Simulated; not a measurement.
# V2Ga5: the cost of one run

Method: DFT PBE, scalar-relativistic, plane waves, PAW.

**1. The structure to begin with**

Symmetry: P4/mbm, No. 127, tetragonal system. The conventional cell has a = 8.987 Å, b = 8.987 Å, c = 2.682 Å, α = 90.00°, β = 90.00°, γ = 90.00°. Around V (site symmetry m2m) lie 10 Ga at 2.64 to 2.75 Å and 2 V at 2.68 Å. Ga (site symmetry m) is surrounded by 6 Ga at 2.68 to 2.94 Å and 4 V at 2.70 to 2.75 Å. Around Ga (site symmetry mmm) lie 4 V at 2.64 Å and 6 Ga at 2.68 to 2.69 Å.

As a file:

```
V Ga
1.0
     8.98732    0.00000    0.00000
     0.00000    8.98732    0.00000
     0.00000    0.00000    2.68162
V Ga
4 10
Direct
  0.32062 0.82062 0.50000
  0.17938 0.32062 0.50000
  0.67938 0.17938 0.50000
  0.82062 0.67938 0.50000
  0.29322 0.56181 0.00000
  0.43819 0.29322 0.00000
  0.70678 0.43819 0.00000
  0.56181 0.70678 0.00000
  0.79322 0.93819 0.00000
  0.93819 0.20678 0.00000
  0.20678 0.06181 0.00000
  0.06181 0.79322 0.00000
  0.50000 0.00000 0.00000
  0.00000 0.50000 0.00000
```

This cell comes from an earlier session at PBE: 15.471 Å³/atom at 0.00 GPa, on a 4×4×12 mesh.

**2. Field gradients and densities at the nuclei**

Contents of input.yaml:

```yaml
crystal:
  lattice:
    - [8.9873189318, 0.0, 0.0]
    - [0.0, 8.9873189318, 0.0]
    - [0.0, 0.0, 2.6816163679]
  atoms:
    - { symbol: V, position: [0.3206229717, 0.8206229717, 0.5] }
    - { symbol: V, position: [0.1793770283, 0.3206229717, 0.5] }
    - { symbol: V, position: [0.6793770283, 0.1793770283, 0.5] }
    - { symbol: V, position: [0.8206229717, 0.6793770283, 0.5] }
    - { symbol: Ga, position: [0.2932182012, 0.5618119, 0.0] }
    - { symbol: Ga, position: [0.4381881, 0.2932182012, 0.0] }
    - { symbol: Ga, position: [0.7067817988, 0.4381881, 0.0] }
    - { symbol: Ga, position: [0.5618119, 0.7067817988, 0.0] }
    - { symbol: Ga, position: [0.7932182012, 0.9381881, 0.0] }
    - { symbol: Ga, position: [0.9381881, 0.2067817988, 0.0] }
    - { symbol: Ga, position: [0.2067817988, 0.0618119, 0.0] }
    - { symbol: Ga, position: [0.0618119, 0.7932182012, 0.0] }
    - { symbol: Ga, position: [0.5, 0.0, 0.0] }
    - { symbol: Ga, position: [0.0, 0.5, 0.0] }
basis:
  ecutwfc: 420
  ecutrho_ratio: 4
kpoints:
  mp_grid: { grid: [4, 4, 12] }
hamiltonian:
  xc: pbe
scf:
  occupations: { method: gaussian, width: 0.05 }
output:
  forces: true
  stress: true
  eigenvalues: true
  efg:
    contact_densities: true
    quadrupole_moments_barn: { Ga: 0.107, V: -0.052 }
```

Launch:

```sh
dft run input.yaml --threads 2 --pin off --max-ram 5120MiB --backend cpu --events-out ev --progress --plain --runs-dir out
```

What time and memory should one allow on 2 threads of Arm Neoverse V2, shared host?

About 45 s, with a peak of 1.1 GiB.
